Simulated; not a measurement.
# Ba2C: from a guess to a relaxed structure, part 2 of 2

Where does this trial cell of Ba2C go when cell and atoms are let free?

DFT PBE, scalar-relativistic, plane waves, PAW. The steps go on from the part before.

### Step 4. Final relaxation

The end of the coarse run is made exact in the group found at a tolerance of 0.06 Å and reduced to its primitive cell.

Contents of input.yaml:

```yaml
crystal:
  lattice:
    - [4.1578231023, 0.0, 0.0]
    - [-2.0789115511, 3.600780431, 0.0]
    - [0.0, 0.0, 7.4566876702]
  atoms:
    - { symbol: Ba, position: [0.3333333333, 0.6666666667, 0.7017033584] }
    - { symbol: Ba, position: [0.6666666667, 0.3333333333, 0.2982966416] }
    - { symbol: C, position: [0.0, 0.0, 0.5] }
basis:
  ecutwfc: 420
kpoints:
  mp_grid: { grid: [15, 15, 6] }
hamiltonian:
  xc: pbe
scf:
  occupations: { method: gaussian, width: 0.1 }
output:
  forces: true
  stress: true
  eigenvalues: true
  write_density: true
  write_potential: true
  elf: true
  volumetric_format: npy
relax:
  adjacent_minimum: "off"
  f_tol: 0.01
  max_steps: 80
  cell: { stress_tol: 0.05 }
```

Run with:

```
dft run input.yaml --threads 1 --pin off --max-ram 2048MiB --backend cpu --events-out ev --progress --plain --runs-dir out
```

The program printed (excerpt; [...] marks lines left out):

```text
Warning: RAYON_NUM_THREADS=1 ignored (pool sized by the plan → 1); use --threads N
[...]
Pseudopotentials: kind: paw
Pseudopotential: Ba, paw, valence charge 10, recommended cutoff 420 eV (normal), Ba.paw
Pseudopotential: C, paw, valence charge 4, recommended cutoff 420 eV (normal), C.paw
Functional definition: PBE
[...]
Crystal: 3 atoms, lattice volume = 111.637 Å³
Basis set: ecut = 420 eV, 2131 PW (Γ), exchange–correlation on 60×60×100 points (8 copies of the dense FFT grid, shifted against one another)
Bands: 16, of which v1, the nominal top of the filled ones, is band 12 counted from 1 (11 counted from 0)
Symmetry: 12 space group operations
Space group: P-3m1 (ITA 164), of the structure as read, at distance tolerance 4.8e-5 Å
k-points: 146 of 1350
[...]
SCF iter   1: F=—  HF=-12148.376037 eV  |F-HF|=—  |Δ(HF+E_count)|=         —  Δρ=5.63e-3  dr2=1.62e-1  ethr=1.77e-3  ⟨swp⟩=6.9  Hψ=14932  notcnv=0
[...]
        0.000000       0.000000       0.002627
  P = ⅓ Tr σ = 0.0120 GPa (0.120 kbar)
--- Band table (eV; the first three rows and the last of 146) ---
  k-point 0: bands = ["-20.8370", "-20.7074", "-6.7519", "-5.7714", "-5.7714", "-5.7162", "-5.6580", "-5.6580", "-0.6635", "5.0326", "5.7324", "6.1823", "6.1823", "9.1882", "9.6934", "9.6934"]
[...]
--- Relaxed structure (4 steps of the walk, 3 accepted, 1 SCFs on fresh bases) ---
  F+E_penalty+E_count = -12148.36150282 eV   max|allowed force component| = 3.030e-3 eV/Å   (the final SCF, on the basis selected at the relaxed cell)
  cell:  # Å, volume = 113.9676 Å³
    - [4.174189772393255, -2.8981316177993497e-11, 1.294177333568073e-18]
    - [-2.0870948861715295, 3.6149543831242332, -2.5883546670738953e-18]
    - [2.3209924830279785e-18, -4.020076904525449e-18, 7.552769346760001]
  atoms:
    - { symbol: Ba, position: [0.3333333333333333, 0.6666666666666665, 0.6984754643668548] }
    - { symbol: Ba, position: [0.6666666666666666, 0.33333333333333326, 0.301524535633145] }
    - { symbol: C, position: [1.260041094472102e-35, 0.0, 0.49999999999999994] }
```

Run time: 2.1 min. Hardware: 1 thread of AMD EPYC 7R43 (Zen 3), shared host; peak memory 0.6 GiB.

The steps of the relaxation:

| step | E - E(step 1) (eV/cell) | largest force component (eV/Å) | pressure (GPa) | volume (Å³) |
| --- | --- | --- | --- | --- |
| 1 | 0.0000 | 0.0169 | 0.17 | 111.64 |
| 2 | 0.0023 | 0.1417 | 0.35 | 113.64 |
| 3 | -0.0008 | 0.0179 | 0.15 | 112.74 |
| 4 | -0.0010 | 0.0031 | 0.00 | 113.97 |
| 5 | -0.0017 | 0.0030 | 0.01 | 113.97 |

Step 1 is the start. Step 5 repeats the geometry before it on a plane-wave basis chosen anew for that cell, so its energy need not be comparable with the rows above. Step 2 was tried and not accepted.

|  | before | after | change |
| --- | --- | --- | --- |
| a (Å) | 4.158 | 4.174 | +0.4 % |
| b (Å) | 4.158 | 4.174 | +0.4 % |
| c (Å) | 7.457 | 7.553 | +1.3 % |
| volume (Å³/atom) | 37.21 | 37.99 | +2.1 % |
| shortest distance (Å) | 2.833 | 2.838 | +0.2 % |
| space group (0.01 Å) | P-3m1 | P-3m1 | same |

The run keeps the 12 symmetry operations of the start, so it could not have lowered the symmetry.

Density in a lattice plane of the grid's cell (edges 4.17 and 7.55 Å, at 0.333 of the third edge), which holds Ba.

Ten even steps from ' ' (0.02 e/Å³) to '@' (1.33 e/Å³):
```
                            
                            
                            
                            
  ........                  
....::::..                  
....::::..                  
  ........                  
  ........                  
  ........                  
  ........  ....::----::..  
          ..::++%%@@@@##==..
..        ..==@@@@**##@@##--
..        ..++@@##::--%%@@==
          ..==@@@@**##@@%%--
            ::++%%@@@@##==..
              ..::----::..  
                            
                            
                            
```
Columns run along the first of these edges and rows up along the second, over one cell in 14 and 20 even steps from the bottom left corner. Atoms in the plane (fractional): Ba at (0.67, 0.30).

ELF in the same plane.

Ten even steps from '0' (0.00) to '9' (0.88):
```
11111122333222
00000011222211
11111100111100
23433100000001
35654210000001
34554210000001
23332100000001
12221110000011
33333221000012
46665311111112
35775213688521
13552148999973
21221389623796
31101598200598
30001599623898
20000379999996
10000146788753
01110011233211
12222110000001
22222221111122
```
Columns run along the first of these edges and rows up along the second, over one cell in 14 and 20 even steps from the bottom left corner. Atoms in the plane (fractional): Ba at (0.67, 0.30).

Both are smooth fields of the valence electrons: close to the nuclei they are not physical.

The highest ELF values outside the cores: 0.83 in the shell around C, 0.8 Å from C.

### Step 5. A run with other settings

Contents of input.yaml:

```yaml
crystal:
  lattice:
    - [4.1741897724, 0.0, 0.0]
    - [-2.0870948862, 3.6149543831, 0.0]
    - [0.0, 0.0, 7.5527693468]
  atoms:
    - { symbol: Ba, position: [0.3333333333, 0.6666666667, 0.6984754644] }
    - { symbol: Ba, position: [0.6666666667, 0.3333333333, 0.3015245356] }
    - { symbol: C, position: [0.0, 0.0, 0.5] }
basis:
  ecutwfc: 420
kpoints:
  mp_grid: { grid: [15, 15, 6] }
hamiltonian:
  xc: pbe
scf:
  occupations: { method: gaussian, width: 0.1 }
  max_iter: 75
output:
  forces: true
  eigenvalues: true
  stress: true
total_charge: -6
```

Run with:

```
dft run input.yaml --threads 1 --pin off --max-ram 2048MiB --backend cpu --events-out ev --progress --plain --runs-dir out
```

The program printed (excerpt; [...] marks lines left out):

```text
Warning: RAYON_NUM_THREADS=1 ignored (pool sized by the plan → 1); use --threads N
[...]
[... 4 set-up lines as earlier in the session ...]
[...]
Crystal: 3 atoms, lattice volume = 113.968 Å³
Basis set: ecut = 420 eV, 2215 PW (Γ), exchange–correlation on 60×60×108 points (8 copies of the dense FFT grid, shifted against one another)
Bands: 19, of which v1, the nominal top of the filled ones, is band 15 counted from 1 (14 counted from 0)
[... 2 set-up lines as earlier in the session ...]
k-points: 146 of 1350
[...]
SCF iter   1: F=—  HF=-12213.793226 eV  |F-HF|=—  |Δ(HF+E_count)|=         —  Δρ=2.80e-1  dr2=6.88e2  ethr=1.77e-3  ⟨swp⟩=9.2  Hψ=20393  notcnv=0
[...]
SCF iter  11: F=-12105.599477 eV  HF=-12105.599477 eV  |F-HF|=1.34e-8  |Δ(HF+E_count)|=   2.86e-7  Δρ=3.92e-6  dr2=2.09e-8  ethr=3.33e-10  ⟨swp⟩=11.7  Hψ=24513  notcnv=0
[...]
SCF converged after 11 iterations
Free energy (F): -12105.599477 eV
[...]
E sigma→0 (E₀):  -12105.596543 eV
Entropy (-TS):   -0.005870 eV (-1.957 meV/atom)
Fermi energy:    7.638608 eV
[...]
--- Forces (eV/Å), atoms counted from 1 ---
  atom   1  Ba    -0.00000000     0.00000000     0.25663460
  atom   2  Ba    -0.00000000     0.00000000    -0.25663460
  atom   3  C      0.00000000     0.00000000     0.00000000
[...]
--- Stress (GPa, compression-positive) ---
      -32.817579       0.000000       0.000000
       -0.000000     -32.817579      -0.000000
        0.000000      -0.000000     -34.543374
  P = ⅓ Tr σ = -33.3928 GPa (-333.928 kbar)
--- Band table (eV; the first three rows and the last of 146) ---
  k-point 0: bands = ["-21.4908", "-21.3422", "-7.6565", "-6.5169", "-6.5169", "-6.4917", "-6.3879", "-6.3879", "-1.7768", "3.6011", "4.1079", "4.9652", "4.9652", "7.8321", "8.3727", "8.3727", "8.5487", "9.6256", "9.7492"]
[...]
```

Run time: 48 s. Hardware: 1 thread of AMD EPYC 7R43 (Zen 3), shared host; peak memory 0.59 GiB.

### Step 6. Can this result be trusted?

This run ends as converged. It gives a pressure of -33 GPa, far from the sound run.

In the input, total_charge is -6. The typed charge changes the electron count, so this is no longer the system that was meant.

The way back: delete total_charge (the default then holds).

```
    run     ending   energy change  pressure (GPa)  gap (eV)  force (eV/Å)  cycles     time
 step 4  converged               -             0.0      0.00          0.00       -  2.1 min
altered  converged  not comparable           -33.4      0.00          0.26      11     48 s
```

After a change of charge the difference of the totals has no physical meaning; the pressure goes from 0.0 to -33.4 GPa and the largest force goes from 0.00 to 0.26 eV/Å. A charged periodic cell is neutralised by a uniform background, so its energy and pressure also depend on the cell's size.

### Step 7. Outcome

What follows sums up all 2 parts. Changes of volume or cell count from the first structure of part 1.

```
                              quantity                                                                       value
symmetry at the end (tolerance 0.05 Å)                                                 space group P-3m1 (No. 164)
                     conventional cell  a = 4.174 Å, b = 4.174 Å, c = 7.553 Å, α = 90.00°, β = 90.00°, γ = 120.00°
                                volume                                                               37.99 Å³/atom
              energy over the elements                                                               +0.56 eV/atom
                       gap on the mesh                                                                none (metal)
```

What this shows: The space group P-3m1 (No. 164) is kept, and the volume per atom grows by 12.1 % from the first guess. The formation energy is positive, so the separate elements lie lower. No finished test with a distortion of lower symmetry is shown, so the end may be a saddle point.
